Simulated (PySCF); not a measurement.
# C6H8O: runs on many settings

Aim: see how C6H8O (`CC=C=CC(C)=O`) answers to the choice of functional, basis, grid and SCF options, and what happens with inputs that are wrong on purpose.

Programs: PySCF 2.14.0, with density-fitted response routines of our own. Each step states its level of theory. These are calculated values for one molecule in the gas phase, unless marked as measured. Atoms count from 0, in the outputs and in this text.

### 1 The molecule as given

15 atoms, charge 0, multiplicity 1; geometry from: GFN2-xTB.

Bonds of the start (Å): C0–C1 1.50, C1–C2 1.29, C2–C3 1.31, C3–C4 1.48, C4–C5 1.51, C4–O6 1.21, C0–H7 1.09, C0–H8 1.09, C0–H9 1.09, C1–H10 1.08, C3–H11 1.08, C5–H12 1.09, C5–H13 1.09, C5–H14 1.09.

### 2 NMR shieldings: KT3/pcSseg-1

Job settings and geometry (Å):

```
{"job": {"kind": "nmr", "xc": "KT3", "basis": "pcSseg-1", "pop": false}, "charge": 0, "multiplicity": 1}
C      2.227005    -0.614218     1.027000
C      1.577414    -0.323507    -0.292709
C      0.605153     0.513612    -0.464756
C     -0.394470     1.338610    -0.620148
C     -1.814197     0.946633    -0.516628
C     -2.070264    -0.497404    -0.160147
O     -2.704409     1.745198    -0.696732
H      1.759141    -0.042999     1.824139
H      3.285263    -0.359600     0.983332
H      2.144850    -1.676637     1.254022
H      1.979702    -0.858502    -1.144484
H     -0.222301     2.383442    -0.845963
H     -1.521325    -1.153045    -0.831336
H     -1.721589    -0.683434     0.853902
H     -3.134386    -0.710160    -0.218749
```

Method: GIAO KT3/pcSseg-1 NMR shielding, non-relativistic, gas phase.

On the command line:

```
> OMP_NUM_THREADS=1 python probes_run.py task.json out
```

The driver reads the jobs from task.json and runs them one after another.

What it wrote:

```text
coarse grid: 12568 points
cycle   1  E = -313.1863815789  dE =  8.532e-01  |g| = 9.433e-01  |ddm| = 3.666e+00
cycle   2  E = -311.2857454868  dE =  1.901e+00  |g| = 2.797e+00  |ddm| = 4.117e+00
cycle   3  E = -313.2475014447  dE = -1.962e+00  |g| = 6.373e-01  |ddm| = 3.889e+00
cycle   4  E = -313.3572769186  dE = -1.098e-01  |g| = 2.769e-01  |ddm| = 1.099e+00
cycle   5  E = -313.3709816779  dE = -1.370e-02  |g| = 1.749e-01  |ddm| = 3.573e-01
cycle   6  E = -313.3781713653  dE = -7.190e-03  |g| = 3.206e-02  |ddm| = 1.773e-01
cycle   7  E = -313.3784653706  dE = -2.940e-04  |g| = 1.123e-02  |ddm| = 4.014e-02
cycle   8  E = -313.3784899015  dE = -2.453e-05  |g| = 5.099e-03  |ddm| = 1.421e-02
cycle   9  E = -313.3784958689  dE = -5.967e-06  |g| = 1.727e-03  |ddm| = 5.797e-03
final grid: 121432 points
cycle  10  E = -313.4128861950  dE = -1.763e-04  |g| = 1.519e-02  |ddm| = 1.009e-01
cycle  11  E = -313.4125841225  dE =  3.021e-04  |g| = 4.113e-02  |ddm| = 5.855e-02
cycle  12  E = -313.4129242063  dE = -3.401e-04  |g| = 4.132e-03  |ddm| = 4.629e-02
cycle  13  E = -313.4129285499  dE = -4.344e-06  |g| = 8.282e-04  |ddm| = 4.652e-03
cycle  14  E = -313.4129286767  dE = -1.268e-07  |g| = 4.411e-04  |ddm| = 1.130e-03
cycle  15  E = -313.4129287296  dE = -5.294e-08  |g| = 7.824e-05  |ddm| = 5.474e-04
cycle  16  E = -313.4129287312  dE = -1.619e-09  |g| = 4.050e-05  |ddm| = 1.443e-04
cycle  17  E = -313.4129287316  dE = -4.341e-10  |g| = 1.088e-05  |ddm| = 4.414e-05
converged SCF energy = -313.4129287316

GIAO shielding tensors (ppm)
atom      isotropic    diamagn.    paramagn.     s11        s22        s33       span
  0 C      166.265     248.678     -82.413    156.563    160.831    181.401     24.838
  1 C       96.970     263.262    -166.292     21.054    111.440    158.417    137.364
  2 C      -24.633     261.659    -286.292    -54.520    -22.734      3.356     57.876
  3 C       92.109     257.967    -165.857     37.190    108.747    130.391     93.202
  4 C        0.477     250.807    -250.329    -76.888    -19.907     98.227    175.115
  5 C      156.740     252.193     -95.453    139.988    144.567    185.666     45.678
  6 O     -305.397     397.470    -702.867   -866.821   -351.200    301.830   1168.651
  7 H       29.953      31.666      -1.712     26.709     28.964     34.187      7.477
  8 H       29.720      27.520       2.200     25.743     27.581     35.836     10.093
  9 H       29.756      29.851      -0.095     25.965     27.853     35.449      9.484
 10 H       26.182      32.126      -5.944     23.587     27.130     27.828      4.242
 11 H       26.183      32.198      -6.015     23.946     26.433     28.170      4.224
 12 H       29.095      32.045      -2.950     25.264     30.454     31.567      6.303
 13 H       29.493      32.286      -2.793     26.098     30.001     32.379      6.280
 14 H       30.061      28.422       1.639     27.273     28.228     34.682      7.409
```

Wall time 24 s (1 thread of AMD EPYC 7R13, shared host); peak memory 0.66 GiB.

The references, computed at this level on geometries of the same kind, shield at (ppm): ¹H TMS 31.76, ¹³C TMS 184.7, ¹⁷O H2O 330.8. Their shielding less the atom's gives the shift. The references are single molecules in the gas phase, so shifts against H2O, NH3, PH3, H3PO4 or CFCl3 are not on the usual liquid scales and can be off by tens of ppm. Atoms listed in one row are averaged.

| atoms | environment | σ (ppm) | δ (ppm) |
| --- | --- | --- | --- |
| C2 | central carbon of an allene | -24.6 | 209.4 |
| C4 | ketone carbonyl carbon | 0.5 | 184.2 |
| C3 | terminal carbon of a cumulated C=C=C unit | 92.1 | 92.6 |
| C1 | terminal carbon of a cumulated C=C=C unit | 97.0 | 87.8 |
| C5 | methyl carbon α to a carbonyl | 156.7 | 28.0 |
| C0 | allylic methyl carbon | 166.3 | 18.5 |
| H10 | hydrogen on a terminal carbon of a cumulated C=C=C unit | 26.18 | 5.58 |
| H11 | hydrogen on a terminal carbon of a cumulated C=C=C unit | 26.18 | 5.58 |
| H12, H13, H14 | hydrogen on a methyl carbon α to a carbonyl | 29.55 | 2.21 |
| H7, H8, H9 | hydrogen on an allylic methyl carbon | 29.81 | 1.95 |
| O6 | ketone oxygen | -305.4 | 636.2 |

### 3 NMR shieldings: HF/3-21G

Settings changed since step 2:

```diff
@@ -1,2 +1,2 @@
-{"job": {"kind": "nmr", "xc": "KT3", "basis": "pcSseg-1", "pop": false}, "charge": 0, "multiplicity": 1}
+{"job": {"kind": "nmr", "xc": "HF", "basis": "3-21G", "pop": true, "scf": {"conv": 0.001, "max_cycle": 79}}, "charge": -1, "multiplicity": 1}
 C      2.227005    -0.614218     1.027000
```

With the program's defaults for keys left out, this is: HF/3-21G.

What it wrote:

```text
RuntimeError: Electron number 53 and spin 0 are not consistent
Note mol.spin = 2S = Nalpha - Nbeta, not 2S+1
```

Run time: 0.05 s. Hardware: 1 thread of AMD EPYC 7R13, shared host.

**What went wrong.** Charge and multiplicity don't fit the number of electrons: an even count needs an odd multiplicity, and the reverse. Cure: mend the charge or the multiplicity.

### 4 Indirect couplings: PBE0/6-31G-J

Settings changed since step 3:

```diff
@@ -1,2 +1,2 @@
-{"job": {"kind": "nmr", "xc": "HF", "basis": "3-21G", "pop": true, "scf": {"conv": 0.001, "max_cycle": 79}}, "charge": -1, "multiplicity": 1}
+{"job": {"kind": "j", "xc": "PBE0", "basis": "6-31G-J", "scf": {"guess": "1e", "max_cycle": 75}}, "charge": 0, "multiplicity": 1}
 C      2.227005    -0.614218     1.027000
```

Method: PBE0/6-31G-J indirect spin-spin coupling, non-relativistic, gas phase.

What it wrote:

```text
final grid: 121432 points
cycle   1  E = -188.3258926778  dE =  4.920e+01  |g| = 7.847e+00  |ddm| = 1.941e+02
cycle   2  E = -167.0824929957  dE =  2.124e+01  |g| = 1.058e+01  |ddm| = 2.094e+02
cycle   3  E = -274.6474354939  dE = -1.076e+02  |g| = 7.372e+00  |ddm| = 7.215e+01
cycle   4  E = -295.4217112198  dE = -2.077e+01  |g| = 3.833e+00  |ddm| = 1.533e+01
cycle   5  E = -306.0662696711  dE = -1.064e+01  |g| = 2.865e+00  |ddm| = 7.983e+00
cycle   6  E = -305.4675052051  dE =  5.988e-01  |g| = 2.278e+00  |ddm| = 1.743e+01
cycle   7  E = -307.7680119135  dE = -2.301e+00  |g| = 1.341e+00  |ddm| = 1.756e+01
cycle   8  E = -308.1872683746  dE = -4.193e-01  |g| = 3.834e-01  |ddm| = 2.205e+00
cycle   9  E = -308.2180786638  dE = -3.081e-02  |g| = 1.371e-01  |ddm| = 5.579e-01
cycle  10  E = -308.2211480032  dE = -3.069e-03  |g| = 6.912e-02  |ddm| = 2.515e-01
cycle  11  E = -308.2222077553  dE = -1.060e-03  |g| = 9.805e-03  |ddm| = 8.284e-02
cycle  12  E = -308.2222302242  dE = -2.247e-05  |g| = 3.509e-03  |ddm| = 1.466e-02
cycle  13  E = -308.2222332986  dE = -3.074e-06  |g| = 4.049e-04  |ddm| = 7.360e-03
cycle  14  E = -308.2222333342  dE = -3.562e-08  |g| = 3.015e-04  |ddm| = 1.096e-03
cycle  15  E = -308.2222333549  dE = -2.063e-08  |g| = 8.223e-05  |ddm| = 3.675e-04
cycle  16  E = -308.2222333567  dE = -1.856e-09  |g| = 2.323e-05  |ddm| = 1.309e-04
cycle  17  E = -308.2222333569  dE = -1.404e-10  |g| = 6.510e-06  |ddm| = 3.825e-05
converged SCF energy = -308.2222333569

Indirect spin-spin couplings (Hz)
  i      j    bonds     total        FC       PSO       DSO        SD
  0 C    1 C    1     42.784    43.309    -0.708     0.183         -
  0 C    2 C    2     -1.442    -1.421     0.012    -0.033         -
  0 C    3 C    3      4.584     4.515     0.119    -0.050         -
  0 C    4 C    4     -3.307    -3.247    -0.043    -0.017         -
  0 C    6 O    5     -0.486    -0.621     0.110     0.025         -
  0 C    7 H    1    130.602   128.780     1.121     0.700         -
  0 C    8 H    1    130.761   128.881     1.205     0.676         -
  0 C    9 H    1    130.235   128.339     1.215     0.681         -
  0 C   10 H    2     -4.388    -4.282     0.214    -0.320         -
  0 C   11 H    4     -5.283    -5.177     0.104    -0.210         -
  0 C   12 H    6     -0.179    -0.193     0.020    -0.006         -
  0 C   13 H    6     -0.214    -0.290    -0.034     0.110         -
  0 C   14 H    6     -0.160    -0.064     0.078    -0.173         -
  1 C    2 C    1    108.472   115.898    -7.634     0.208         -
  1 C    3 C    2      6.454     7.243    -0.672    -0.118         -
  1 C    4 C    3      5.209     5.393    -0.155    -0.030         -
  1 C    6 O    4      0.721     0.387     0.296     0.039         -
  1 C    7 H    2     -6.838    -6.570    -0.083    -0.184         -
  1 C    8 H    2     -9.564    -9.589     0.184    -0.160         -
  1 C    9 H    2     -9.385    -9.408     0.176    -0.154         -
  1 C   10 H    1    165.034   163.413     0.690     0.931         -
  1 C   11 H    3      9.432     9.665     0.154    -0.387         -
  1 C   12 H    5      0.457     0.329    -0.046     0.174         -
  1 C   13 H    5      0.297     0.237    -0.018     0.078         -
  2 C    3 C    1    102.078   109.628    -7.778     0.228         -
  2 C    4 C    2      0.543     0.076     0.443     0.024         -
  2 C    5 C    3     -0.307    -0.243    -0.106     0.041         -
  2 C    6 O    3     -2.504    -2.120    -0.434     0.050         -
  2 C    7 H    3      6.519     6.639    -0.240     0.120         -
  2 C    8 H    3      6.813     7.113     0.033    -0.333         -
  2 C    9 H    3      7.803     8.097     0.045    -0.339         -
  2 C   10 H    2     -4.509    -2.791    -1.330    -0.389         -
  2 C   11 H    2     -5.549    -3.863    -1.318    -0.367         -
  2 C   12 H    4      0.249     0.061    -0.136     0.324         -
  2 C   14 H    4      0.524     0.736     0.085    -0.297         -
  3 C    4 C    1     56.208    58.333    -2.426     0.302         -
  3 C    5 C    2     17.418    17.591    -0.178     0.005         -
  3 C    6 O    2     -4.392    -4.551     0.137     0.022         -
  3 C    7 H    4     -0.322    -0.329     0.014    -0.007         -
  3 C    8 H    4     -2.881    -2.744     0.111    -0.248         -
  3 C    9 H    4     -2.701    -2.558     0.113    -0.257         -
  3 C   10 H    3      8.599     8.836     0.128    -0.365         -
  3 C   11 H    1    168.475   166.885     0.555     1.034         -
  3 C   12 H    3      0.281     0.343    -0.112     0.050         -
  3 C   13 H    3     -0.061     0.000    -0.058    -0.003         -
  3 C   14 H    3      5.857     6.117     0.166    -0.426         -
  4 C    5 C    1     41.935    43.285    -1.607     0.256         -
  4 C    6 O    1     47.053    26.045    21.131    -0.123         -
  4 C    7 H    5      0.319     0.318    -0.040     0.041         -
  4 C    8 H    5      3.667     3.782     0.052    -0.167         -
  4 C    9 H    5      3.929     4.011    -0.002    -0.080         -
  4 C   10 H    4     -6.429    -6.294     0.005    -0.140         -
  4 C   11 H    2     -6.122    -5.611    -0.430    -0.082         -
  4 C   12 H    2     -6.601    -6.493    -0.162     0.053         -
  4 C   13 H    2     -7.513    -7.493    -0.088     0.068         -
  4 C   14 H    2     -7.048    -6.637    -0.385    -0.025         -
  5 C    6 O    2     -1.330    -3.241     1.876     0.036         -
  5 C    8 H    6     -0.193    -0.086     0.072    -0.179         -
  5 C   11 H    3      2.910     3.166     0.209    -0.466         -
  5 C   12 H    1    127.007   124.886     1.295     0.826         -
  5 C   13 H    1    125.015   122.852     1.341     0.822         -
  5 C   14 H    1    131.600   129.619     1.204     0.776         -
  6 O    7 H    6      0.179     0.055     0.063     0.061         -
  6 O    8 H    6      0.234     0.099     0.027     0.107         -
  6 O    9 H    6      0.248     0.085     0.064     0.099         -
  6 O   10 H    5     -0.975    -1.233     0.125     0.133         -
  6 O   11 H    3     -0.535    -1.021     0.470     0.016         -
  6 O   12 H    3     -1.840    -2.660     0.561     0.259         -
  6 O   13 H    3     -1.562    -2.212     0.426     0.224         -
  6 O   14 H    3     -0.824    -1.587     0.749     0.014         -
  7 H    8 H    2    -17.216   -15.711     1.108    -2.613         -
  7 H    9 H    2    -16.916   -15.409     1.100    -2.607         -
  7 H   10 H    3     12.359    14.119     1.139    -2.899         -
  7 H   11 H    5      0.280     0.548     0.091    -0.359         -
  7 H   13 H    7      0.561     0.016    -0.425     0.970         -
  7 H   14 H    7     -0.314     0.004     0.224    -0.542         -
  8 H    9 H    2    -21.127   -19.792     1.261    -2.596         -
  8 H   10 H    3      5.603     6.018     0.329    -0.744         -
  8 H   11 H    5      6.987     7.443     0.226    -0.683         -
  8 H   12 H    7     -0.409    -0.033     0.292    -0.668         -
  8 H   13 H    7     -0.198     0.130     0.240    -0.569         -
  8 H   14 H    7     -0.541    -0.017     0.379    -0.903         -
  9 H   10 H    3      5.819     6.208     0.314    -0.703         -
  9 H   11 H    5      5.798     6.546     0.430    -1.177         -
  9 H   12 H    7      0.305     0.162    -0.149     0.292         -
  9 H   13 H    7      0.270    -0.014    -0.260     0.544         -
  9 H   14 H    7     -0.332    -0.032     0.192    -0.492         -
 10 H   11 H    4    -10.930   -10.044     0.399    -1.286         -
 10 H   13 H    6     -0.697    -0.365     0.188    -0.521         -
 10 H   14 H    6     -0.632    -0.110     0.337    -0.858         -
 11 H   12 H    4     -1.091    -0.132     0.650    -1.609         -
 11 H   13 H    4     -1.412    -0.504     0.626    -1.533         -
 11 H   14 H    4      0.939     2.005     0.772    -1.838         -
 12 H   13 H    2    -21.540   -20.529     1.140    -2.151         -
 12 H   14 H    2    -15.807   -14.428     1.075    -2.453         -
 13 H   14 H    2    -17.640   -16.341     1.100    -2.399         -
```

Wall time 13 s (1 thread of AMD EPYC 7R13, shared host); peak memory 0.7 GiB.

Despite a poor start guess, the SCF converged in 17 cycles.

Beyond four bonds or across contacts, the largest of 1 Hz or more: H8–H11 7.0 Hz, H9–H11 5.8 Hz, C4–H9 3.9 Hz, C4–H8 3.7 Hz.

A choice of the couplings up to four bonds, sorted by the number of bonds, with means over like pairs; isotopes 13C, 1H, 17O:

| pair | bonds | J (Hz) | Fermi contact (Hz) | dihedral (°) |
| --- | --- | --- | --- | --- |
| C3–H11 | 1 | 168.5 | 166.9 | – |
| C1–H10 | 1 | 165.0 | 163.4 | – |
| C0–H7 | 1 | 130.5 | 128.7 | – |
| C5–H12 | 1 | 127.9 | 125.8 | – |
| C1–C2 | 1 | 108.5 | 115.9 | – |
| C2–C3 | 1 | 102.1 | 109.6 | – |
| C3–C4 | 1 | 56.2 | 58.3 | – |
| C4–O6 | 1 | 47.1 | 26.0 | – |
| C0–C1 | 1 | 42.8 | 43.3 | – |
| H7–H8 | 2 | -18.4 | -17.0 | – |
| H12–H13 | 2 | -18.3 | -17.1 | – |
| C3–C5 | 2 | 17.4 | 17.6 | – |
| C1–H7 | 2 | -8.6 | -8.5 | – |
| C4–H12 | 2 | -7.1 | -6.9 | – |
| C1–C3 | 2 | 6.5 | 7.2 | – |
| C4–H11 | 2 | -6.1 | -5.6 | – |
| C2–H11 | 2 | -5.5 | -3.9 | – |
| C2–H10 | 2 | -4.5 | -2.8 | – |
| C1–H11 | 3 | 9.4 | 9.7 | – |
| C3–H10 | 3 | 8.6 | 8.8 | – |
| H7–H10 | 3 | 7.9 | 8.8 | – |
| C2–H7 | 3 | 7.0 | 7.3 | – |
| C1–C4 | 3 | 5.2 | 5.4 | – |
| C0–C3 | 3 | 4.6 | 4.5 | – |
| C5–H11 | 3 | 2.9 | 3.2 | -178 |
| C2–O6 | 3 | -2.5 | -2.1 | -178 |
| C3–H12 | 3 | 2.0 | 2.2 | – |
| H10–H11 | 4 | -10.9 | -10.0 | – |
| C4–H10 | 4 | -6.4 | -6.3 | – |
| C0–H11 | 4 | -5.3 | -5.2 | – |
| C0–C4 | 4 | -3.3 | -3.2 | – |
| C3–H7 | 4 | -2.0 | -1.9 | – |

Means hide unlike values in this fixed geometry: H7–H10 from 5.6 to 12.4 Hz; C3–H12 from -0.1 to 5.9 Hz. They hold only if the pairs exchange fast.

The spin-dipole term was not solved, so all couplings lack that part.

The response was solved for the nuclei of C, H alone, so couplings that need other nuclei can be missing.

Quadrupole couplings from the field gradients of the same density:

| atom | isotope | eQq/h (MHz) | η |
| --- | --- | --- | --- |
| O6 | 17O | 13.1 | 0.33 |

Joined with the shifts from before (KT3/pcSseg-1, unscaled), the couplings predict the line list below for 400 MHz.

¹H NMR δ 5.58 (m, 1H), 5.58 (m, 1H), 2.21 (s, 3H), 1.95 (m, 3H).

[end of part 1 of 2]
